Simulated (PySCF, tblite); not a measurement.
# C6H12BrNSi: geometry, infrared bands and NMR shifts

What infrared bands and NMR shifts should C6H12BrNSi (`C/C=N\[C@@H]([SiH2]Br)C1CC1`) show?

Programs: tblite 0.8.0 and PySCF 2.14.0, with density-fitted response routines of our own. Each step states its level of theory. These are calculated values for one molecule in the gas phase, unless marked as measured. Atoms are numbered from 0 throughout.

## 1. The starting structure

21 atoms, charge 0, multiplicity 1; geometry from: force field or distance geometry start.

Bonds of the start (Å): C0–C1 1.51, C1–N2 1.27, N2–C3 1.46, C3–Si4 1.91, Si4–Br5 2.22, C3–C6 1.51, C6–C7 1.51, C7–C8 1.50, C8–C6 1.52, C0–H9 1.10, C0–H10 1.08, C0–H11 1.09, C1–H12 1.09, C3–H13 1.10, Si4–H14 1.48, Si4–H15 1.49, C6–H16 1.08, C7–H17 1.08, C7–H18 1.09, C8–H19 1.08, C8–H20 1.08.

## 2. Relaxing the molecule with GFN2-xTB

The job: settings as JSON, then the geometry in Å.

```
{"job": {"kind": "relax", "xc": "GFN2-xTB", "basis": "xTB"}, "charge": 0, "multiplicity": 1}
C      2.572600    -0.115700     0.602400
C      2.016200     0.695100    -0.548600
N      0.803900     0.978300    -0.794600
C     -0.311800     0.534700     0.043600
Si    -1.355900     2.050400     0.561800
Br    -0.116300     3.361900     1.852300
C     -1.074800    -0.487100    -0.768200
C     -1.883600    -1.567000    -0.091300
C     -0.613800    -1.932200    -0.811500
H      1.854000    -0.854100     0.982100
H      3.456800    -0.640000     0.257800
H      2.848300     0.565300     1.409600
H      2.778100     1.126100    -1.199500
H      0.024800     0.082200     0.992300
H     -2.542800     1.629100     1.348500
H     -1.828500     2.830100    -0.613500
H     -1.450800    -0.071300    -1.692400
H     -1.894000    -1.643100     0.986500
H     -2.829300    -1.854100    -0.551300
H      0.237600    -2.229400    -0.209100
H     -0.699700    -2.442000    -1.757100
```

The run is started by

```bash
OMP_NUM_THREADS=1 python probes_run.py task.json out
```

One launch serves the whole session: the jobs run in the order shown.

The program printed:

```text
step      E/eV     max force
  0    -753.78122    0.958
  1    -753.82426    0.619
  2    -753.84810    0.358
  3    -753.86125    0.370
  4    -753.87468    0.259
  5    -753.88236    0.179
  6    -753.88726    0.169
  7    -753.89095    0.176
  8    -753.89364    0.120
  9    -753.89573    0.098
 10    -753.89744    0.108
 11    -753.89913    0.146
 12    -753.90102    0.145
 13    -753.90312    0.117
 14    -753.90516    0.115
 15    -753.90696    0.096
 16    -753.90862    0.088
 17    -753.91023    0.083
 18    -753.91166    0.078
 19    -753.91292    0.090
 20    -753.91416    0.096
 21    -753.91559    0.098
 22    -753.91741    0.108
 23    -753.91945    0.102
 24    -753.92131    0.105
 25    -753.92290    0.105
 26    -753.92439    0.095
 27    -753.92600    0.103
 28    -753.92763    0.106
 29    -753.92889    0.068
 30    -753.92972    0.061
 31    -753.93049    0.058
 32    -753.93145    0.084
 33    -753.93259    0.100
 34    -753.93374    0.091
 35    -753.93471    0.073
 36    -753.93551    0.071
 37    -753.93619    0.064
 38    -753.93673    0.054
 39    -753.93712    0.039
 40    -753.93745    0.042
 41    -753.93778    0.045
 42    -753.93812    0.041
 43    -753.93847    0.048
 44    -753.93881    0.054
 45    -753.93916    0.047
 46    -753.93954    0.052
 47    -753.93996    0.053
 48    -753.94045    0.054
 49    -753.94112    0.065
 50    -753.94214    0.089
 51    -753.94357    0.108
 52    -753.94528    0.101
 53    -753.94712    0.104
 54    -753.94905    0.100
 55    -753.95134    0.142
 56    -753.95457    0.183
 57    -753.95820    0.151
 58    -753.96077    0.124
 59    -753.96243    0.114
 60    -753.96294    0.244
 61    -753.96525    0.117
 62    -753.96663    0.071
 63    -753.96775    0.154
 64    -753.96846    0.086
 65    -753.96911    0.047
 66    -753.96986    0.071
 67    -753.97054    0.062
 68    -753.97090    0.037
 69    -753.97110    0.027
 70    -753.97126    0.027
 71    -753.97142    0.026
 72    -753.97158    0.026
 73    -753.97173    0.023
 74    -753.97187    0.024
 75    -753.97202    0.024
 76    -753.97218    0.034
 77    -753.97235    0.033
 78    -753.97247    0.029
 79    -753.97255    0.019
 80    -753.97261    0.018
 81    -753.97267    0.019
 82    -753.97273    0.015
 83    -753.97280    0.019
 84    -753.97288    0.017
 85    -753.97297    0.020
 86    -753.97306    0.021
 87    -753.97317    0.024
 88    -753.97329    0.022
 89    -753.97339    0.021
 90    -753.97348    0.021
 91    -753.97356    0.025
 92    -753.97365    0.022
 93    -753.97374    0.019
 94    -753.97382    0.019
 95    -753.97387    0.016
 96    -753.97390    0.012
 97    -753.97392    0.009
```

Step by step: (not every step is listed)

| step | energy from step 0 (eV) | largest force (eV/Å) |
| --- | --- | --- |
| 0 | 0.0000 | 0.9575 |
| 1 | -0.0430 | 0.6190 |
| 2 | -0.0669 | 0.3583 |
| 3 | -0.0800 | 0.3695 |
| 4 | -0.0935 | 0.2586 |
| 5 | -0.1011 | 0.1793 |
| 6 | -0.1060 | 0.1685 |
| 7 | -0.1097 | 0.1756 |
| 8 | -0.1124 | 0.1197 |
| 16 | -0.1274 | 0.0875 |
| 24 | -0.1401 | 0.1047 |
| 32 | -0.1502 | 0.0840 |
| 40 | -0.1562 | 0.0424 |
| 48 | -0.1592 | 0.0537 |
| 56 | -0.1734 | 0.1831 |
| 64 | -0.1872 | 0.0856 |
| 72 | -0.1904 | 0.0265 |
| 80 | -0.1914 | 0.0180 |
| 88 | -0.1921 | 0.0219 |
| 92 | -0.1924 | 0.0217 |
| 93 | -0.1925 | 0.0194 |
| 94 | -0.1926 | 0.0186 |
| 95 | -0.1927 | 0.0155 |
| 96 | -0.1927 | 0.0122 |
| 97 | -0.1927 | 0.0095 |

Close pairs (by a distance rule), those that changed most:

| bond | before (Å) | after (Å) | change (Å) |
| --- | --- | --- | --- |
| Si4–H15 | 1.487 | 1.451 | -0.036 |
| N2–C3 | 1.464 | 1.432 | -0.032 |
| Si4–H14 | 1.485 | 1.457 | -0.028 |
| C6–C8 | 1.517 | 1.498 | -0.019 |
| C0–C1 | 1.514 | 1.496 | -0.017 |
| C6–C7 | 1.509 | 1.497 | -0.013 |
| C1–N2 | 1.269 | 1.258 | -0.011 |
| C7–H18 | 1.090 | 1.079 | -0.011 |

The final coordinates are the input of the step that follows.

## 3. Infrared spectrum with GFN2-xTB

The job: settings as JSON, then the geometry in Å.

```
{"job": {"kind": "ir", "xc": "GFN2-xTB", "basis": "xTB"}, "charge": 0, "multiplicity": 1}
C      2.731711     0.351674     0.713854
C      2.044635     0.793667    -0.539929
N      0.829124     0.745627    -0.861732
C     -0.216196     0.245780    -0.020233
Si    -1.145984     1.811967     0.552447
Br     0.116842     2.783018     2.096871
C     -1.139088    -0.621020    -0.844711
C     -2.145909    -1.490298    -0.158737
C     -0.965404    -2.109316    -0.846103
H      2.174006    -0.420364     1.239887
H      3.723953    -0.023822     0.475988
H      2.841579     1.207128     1.381442
H      2.693150     1.242120    -1.288466
H      0.139456    -0.334988     0.846735
H     -2.393947     1.491917     1.232518
H     -1.276339     2.782660    -0.518551
H     -1.423628    -0.157043    -1.781000
H     -2.160900    -1.494181     0.922004
H     -3.122913    -1.606439    -0.602906
H     -0.184345    -2.533970    -0.232750
H     -1.128723    -2.647173    -1.767099
```

The program printed:

```text
mode    cm-1     km/mol
  1      30.5      6.40
  2      44.7      1.68
  3      64.6      1.92
  4      79.9      3.77
  5      97.7      2.41
  6     137.1      1.06
  7     152.7      6.76
  8     188.2      7.52
  9     320.3      4.34
 10     338.4      2.05
 11     385.2      2.51
 12     444.2     13.37
 13     470.4     40.75
 14     493.2     70.09
 15     581.4      9.75
 16     593.5      7.68
 17     716.9    405.19
 18     740.3     58.50
 19     757.2    241.08
 20     795.6      3.62
 21     827.7      8.07
 22     854.0      5.28
 23     912.6      6.34
 24     958.4      1.83
 25     988.1      5.83
 26    1006.1     21.58
 27    1013.6      1.96
 28    1049.4     27.56
 29    1071.1      0.67
 30    1076.6      5.65
 31    1097.2     26.23
 32    1106.3      0.16
 33    1138.1      6.02
 34    1155.8      0.52
 35    1199.6      9.34
 36    1243.1      3.46
 37    1268.7      0.78
 38    1339.3      6.75
 39    1384.2     34.30
 40    1394.0      1.96
 41    1444.0      0.28
 42    1462.0     14.20
 43    1477.0      7.70
 44    1494.0      2.68
 45    1735.3     83.08
 46    2320.6    260.29
 47    2373.2    190.88
 48    2812.9     66.64
 49    2991.4     32.70
 50    3001.0      9.06
 51    3031.7     26.25
 52    3038.6     27.44
 53    3050.3     19.37
 54    3076.1     23.46
 55    3084.5     13.84
 56    3091.0     24.21
 57    3106.2     65.13
```

Which atoms move in the most intense modes:

| cm⁻¹ | km/mol | atoms |
| --- | --- | --- |
| 493 | 70.1 | H14 25 %, H15 23 %, Si4 21 %, N2 19 % |
| 717 | 405.2 | H14 47 %, H15 41 % |
| 757 | 241.1 | H14 41 %, H15 38 % |
| 1735 | 83.1 | C1 55 %, N2 43 % |
| 2321 | 260.3 | H14 95 % |
| 2373 | 190.9 | H15 96 % |
| 2813 | 66.6 | H13 93 % |
| 3106 | 65.1 | H20 48 %, H18 21 %, H19 13 % |

## 4. NMR shieldings: PBE0/pcSseg-1

Settings changed since step 3:

```diff
@@ -1,2 +1,2 @@
-{"job": {"kind": "ir", "xc": "GFN2-xTB", "basis": "xTB"}, "charge": 0, "multiplicity": 1}
+{"job": {"kind": "nmr", "xc": "PBE0", "basis": "pcSseg-1"}, "charge": 0, "multiplicity": 1}
 C      2.731711     0.351674     0.713854
```

With the program's defaults for keys left out, this is: GIAO PBE0/pcSseg-1 NMR shielding, non-relativistic, gas phase.

The program printed:

```text
coarse grid: 79608 points
cycle   1  E = -3153.1061522863  dE = -6.358e-02  |g| = 7.907e-01  |ddm| = 4.206e+00
cycle   2  E = -3153.0943201973  dE =  1.183e-02  |g| = 5.984e-01  |ddm| = 9.941e-01
cycle   3  E = -3153.1487609353  dE = -5.444e-02  |g| = 2.661e-01  |ddm| = 7.388e-01
cycle   4  E = -3153.1628373733  dE = -1.408e-02  |g| = 8.416e-02  |ddm| = 2.614e-01
cycle   5  E = -3153.1643855005  dE = -1.548e-03  |g| = 1.547e-02  |ddm| = 8.120e-02
cycle   6  E = -3153.1644351791  dE = -4.968e-05  |g| = 2.948e-03  |ddm| = 1.471e-02
cycle   7  E = -3153.1644367792  dE = -1.600e-06  |g| = 8.923e-04  |ddm| = 3.359e-03
final grid: 167704 points
cycle   8  E = -3153.1645068726  dE = -5.866e-08  |g| = 1.052e-03  |ddm| = 3.580e-03
cycle   9  E = -3153.1645067353  dE =  1.373e-07  |g| = 1.311e-03  |ddm| = 2.024e-03
cycle  10  E = -3153.1645071379  dE = -4.025e-07  |g| = 1.353e-04  |ddm| = 1.116e-03
cycle  11  E = -3153.1645071417  dE = -3.839e-09  |g| = 2.826e-05  |ddm| = 1.331e-04
cycle  12  E = -3153.1645071419  dE = -1.610e-10  |g| = 7.796e-06  |ddm| = 3.120e-05
converged SCF energy = -3153.1645071419

GIAO shielding tensors (ppm)
atom      isotropic    diamagn.    paramagn.     s11        s22        s33       span
  0 C      168.487     253.126     -84.639    143.374    178.891    183.195     39.821
  1 C       22.228     252.590    -230.362    -82.036     23.504    125.214    207.250
  2 N     -111.929     331.532    -443.461   -434.192   -138.264    236.669    670.861
  3 C      120.739     249.658    -128.919     96.463    122.439    143.316     46.852
  4 Si     362.748     878.874    -516.126    315.366    371.730    401.150     85.784
  5 Br    2783.816    3126.292    -342.476   2591.735   2863.452   2896.261    304.525
  6 C      170.776     246.838     -76.062    140.183    157.001    215.143     74.960
  7 C      183.375     255.426     -72.050    155.706    178.900    215.521     59.815
  8 C      177.318     252.241     -74.923    141.902    175.089    214.963     73.061
  9 H       29.409      33.264      -3.856     25.282     31.149     31.795      6.512
 10 H       30.090      28.841       1.250     26.724     27.195     36.352      9.628
 11 H       29.793      29.905      -0.112     23.895     30.643     34.841     10.946
 12 H       23.774      30.475      -6.701     20.430     24.993     25.900      5.470
 13 H       28.693      35.100      -6.407     25.698     27.551     32.831      7.133
 14 H       26.326      29.006      -2.680     21.041     26.481     31.457     10.416
 15 H       26.612      28.823      -2.211     21.983     25.682     32.169     10.186
 16 H       30.391      32.162      -1.770     23.834     28.411     38.928     15.094
 17 H       31.437      32.483      -1.046     25.984     29.252     39.077     13.093
 18 H       31.145      30.390       0.755     25.640     26.201     41.593     15.954
 19 H       31.656      32.088      -0.432     25.906     29.450     39.611     13.705
 20 H       31.080      30.230       0.850     25.044     26.393     41.803     16.758
```

It took 87 s on 1 thread of Arm Neoverse V1, shared host; peak memory 1.1 GiB.

The references, computed at this level on geometries of the same kind, shield at (ppm): ¹H TMS 31.72, ¹³C TMS 186.9, ²⁹Si TMS 349.2, ¹⁵N NH3 267.7, ⁷⁹Br HBr 2622. Their shielding less the atom's gives the shift. The references are single molecules in the gas phase, so shifts against H2O, NH3, PH3, H3PO4 or CFCl3 are not on the usual liquid scales and can be off by tens of ppm. Atoms listed in one row are averaged.

| atoms | environment | σ (ppm) | δ (ppm) | δ scaled to CDCl3 |
| --- | --- | --- | --- | --- |
| C1 | C=N carbon | 22.2 | 164.7 | 158.8 |
| C3 | sp3 CH bonded to N and Si | 120.7 | 66.2 | 62.7 |
| C0 | methyl carbon | 168.5 | 18.4 | 16.1 |
| C6 | three-membered-ring carbon | 170.8 | 16.1 | 13.8 |
| C8 | three-membered-ring carbon | 177.3 | 9.6 | 7.5 |
| C7 | three-membered-ring carbon | 183.4 | 3.5 | 1.5 |
| H12 | hydrogen on a C=N carbon | 23.77 | 7.94 | 7.59 |
| H14 | hydrogen on a silicon bonded to C, Br | 26.33 | 5.39 | – |
| H15 | hydrogen on a silicon bonded to C, Br | 26.61 | 5.11 | – |
| H13 | hydrogen on an sp3 CH bonded to N and Si | 28.69 | 3.02 | 2.96 |
| H9, H10, H11 | hydrogen on a methyl carbon | 29.76 | 1.95 | 1.95 |
| H16 | hydrogen on a three-membered-ring carbon | 30.39 | 1.33 | 1.36 |
| H20 | hydrogen on a three-membered-ring carbon | 31.08 | 0.64 | 0.71 |
| H18 | hydrogen on a three-membered-ring carbon | 31.14 | 0.57 | 0.64 |
| H17 | hydrogen on a three-membered-ring carbon | 31.44 | 0.28 | 0.37 |
| H19 | hydrogen on a three-membered-ring carbon | 31.66 | 0.06 | 0.16 |
| N2 | imine nitrogen | -111.9 | 379.7 | – |
| Si4 | silicon bonded to C, Br, 2 H | 362.7 | -13.6 | – |
| Br5 | bromine bonded to Si | 2784 | -162 | – |

The scaled column applies a straight-line fit of computed shieldings to shifts measured in CDCl3, with any fitted terms for Cl, Br or S neighbours (root-mean-square error 0.16 ppm for H, 1.9 ppm for C).

The run also stored atomic charges by several schemes (e):

| atoms | Mulliken | IAO | Hirshfeld | ESP fit |
| --- | --- | --- | --- | --- |
| C0 | -0.28 | -0.46 | -0.12 | -0.66 |
| C1 | 0.01 | 0.03 | 0.05 | 0.54 |
| N2 | -0.40 | -0.29 | -0.15 | -0.71 |
| C3 | -0.26 | -0.26 | -0.07 | 0.05 |
| Si4 | 0.76 | 0.74 | 0.33 | 0.05 |
| Br5 | -0.39 | -0.28 | -0.12 | -0.14 |
| C6 | -0.24 | -0.13 | -0.05 | 0.20 |
| C7 | -0.19 | -0.30 | -0.09 | -0.33 |
| C8 | -0.17 | -0.29 | -0.09 | -0.35 |

Mayer bond orders: C0–C1 1.03, C1–N2 1.96, N2–C3 0.96, C3–Si4 0.85, Si4–Br5 0.91, C3–C6 0.99, C6–C7 0.94, C7–C8 0.98, C8–C6 0.96.

Ring of atoms C6, C7, C8: NICS(0) -43.5, NICS(1) -8.6, NICS(1)zz -22.6 ppm (means of both faces).

In rings of three or four atoms NICS is ruled by the nearby σ bonds, so it says little on aromaticity.

Orbitals, density, ELF and potential are computed afterwards from the orbital file.

Frontier orbitals at PBE0/pcSseg-1, with the share of their density that lies nearest to each atom:

| orbital | energy (eV) | lies on |
| --- | --- | --- |
| HOMO | -7.09 | N2 61 %; H12, H13 about 7 % each; C0, C1, C3 about 6 % each |
| LUMO | -0.12 | C1 30 %; N2 24 %; Si4 9 % |

ELF in a plane through or near 7 of the atoms.

Values, 10 rows by 14 columns:
```
0.00 0.00 0.00 0.00 0.00 0.01 0.00 0.00 0.00 0.00 0.00 0.00 0.00 0.00
0.00 0.00 0.00 0.15 0.62 0.77 0.36 0.01 0.29 0.06 0.00 0.00 0.00 0.00
0.00 0.00 0.01 0.51 0.66 0.53 0.71 0.61 1.00 0.99 0.02 0.00 0.00 0.00
0.00 0.00 0.00 0.45 0.86 0.62 0.65 0.17 0.96 0.26 0.00 0.00 0.00 0.00
0.00 0.00 0.22 0.52 0.03 0.03 0.23 0.55 0.05 0.39 0.30 0.59 0.02 0.00
0.00 0.00 0.67 0.99 0.64 0.30 0.88 0.95 0.07 0.44 0.44 0.90 0.11 0.00
0.00 0.00 0.55 0.96 0.66 0.83 0.01 0.02 0.86 0.67 0.58 0.08 0.00 0.00
0.00 0.00 0.31 0.94 0.19 0.02 0.00 0.33 0.99 0.53 0.06 0.01 0.00 0.00
0.00 0.00 0.00 0.00 0.00 0.00 0.00 0.00 0.02 0.01 0.00 0.00 0.00 0.00
0.00 0.00 0.00 0.00 0.00 0.00 0.00 0.00 0.00 0.00 0.00 0.00 0.00 0.00
```
The map spans 12.3 Å across and 10.9 Å up, centred on the molecule. Atoms in the plane (x, y in Å): C0 (-2.7, -0.9), Br5 (-1.8, 2.8), C7 (2.6, -0.2), H11 (-3.3, 0.0), H13 (-0.1, -0.1), H14 (1.1, 2.8), H19 (1.4, -2.0).

log10 of the density (e/Å³) in the same plane.

Ten even steps from ' ' (-4.0) to '@' (1.5):
```
              ....::::....                              
            ::------==----::::........                  
          ::--==++++++++==----------::..                
        ..--==++**####**++++==++++==--::..              
        ::--==**##%%@@##********##**==--::..            
        ::--==**##%%@@##******####**==--::..            
        ::--==++**####************++==--::::..          
        ::----==++++++++++****++++======------::..      
      ..--==============++****++++++++++++++==--::..    
    ..::==++******++==++**####**++**######**++==--..    
    ..::==**######**++++**####**++**##%%##**++==--..    
    ..::==++####%%##**++++++++++++**####**++++==::..    
    ..::==**######****==----==++**####**++====--..      
    ..::==++****++++==--::--==++####**++++==--::        
      ..--========----::..::--==++**++====--::..        
        ::::----::::....  ..::--======----::..          
            ......          ..::::::::::....            
                                                        
                                                        
                                                        
```
The map spans 12.3 Å across and 10.9 Å up, centred on the molecule. Atoms in the plane (x, y in Å): C0 (-2.7, -0.9), Br5 (-1.8, 2.8), C7 (2.6, -0.2), H11 (-3.3, 0.0), H13 (-0.1, -0.1), H14 (1.1, 2.8), H19 (1.4, -2.0).

On the surface of density 0.002 e/bohr³ the electrostatic potential runs from -1.48 V near N2 to 1.02 V near H15.

## 5. Outcome

| quantity | value |
| --- | --- |
| strongest single infrared mode (GFN2-xTB) | 717 cm⁻¹, 405 km/mol |
| zero-point energy (GFN2-xTB) | 103.1 kcal/mol |
| ¹³C shifts against TMS (PBE0/pcSseg-1) | 164.7, 66.2, 18.4, 16.1, 9.6, 3.5 ppm |
| ¹H shifts against TMS (PBE0/pcSseg-1, means over atoms taken as alike) | 7.94, 5.39, 5.11, 3.02, 1.95, 1.33, 0.64, 0.57, 0.28, 0.06 ppm |
| ¹⁵N shifts against NH3 (PBE0/pcSseg-1) | 379.7 ppm |
| ²⁹Si shifts against TMS (PBE0/pcSseg-1) | -13.6 ppm |
| ⁷⁹Br shifts against HBr (PBE0/pcSseg-1) | -162 ppm |
| surface potential, least and greatest | -1.48 V and 1.02 V |

What this shows: Relaxing lowered the energy by 0.193 eV in 97 steps; the close pair that moved most is Si4–H15, from 1.487 to 1.451 Å. All 57 modes are real, so the xTB geometry is a minimum. The strongest single mode, at 717 cm⁻¹, moves mainly H14 and H15. GFN2-xTB is a fitted tight-binding method: band positions and strengths are rough. Its intensities can rank the bands wrongly. At PBE0/pcSseg-1: Shielding is most anisotropic at N2 (span 671 ppm, paramagnetic term -443 ppm). Spin-orbit coupling is left out, which matters for shieldings and couplings at and beside the heavy atoms.
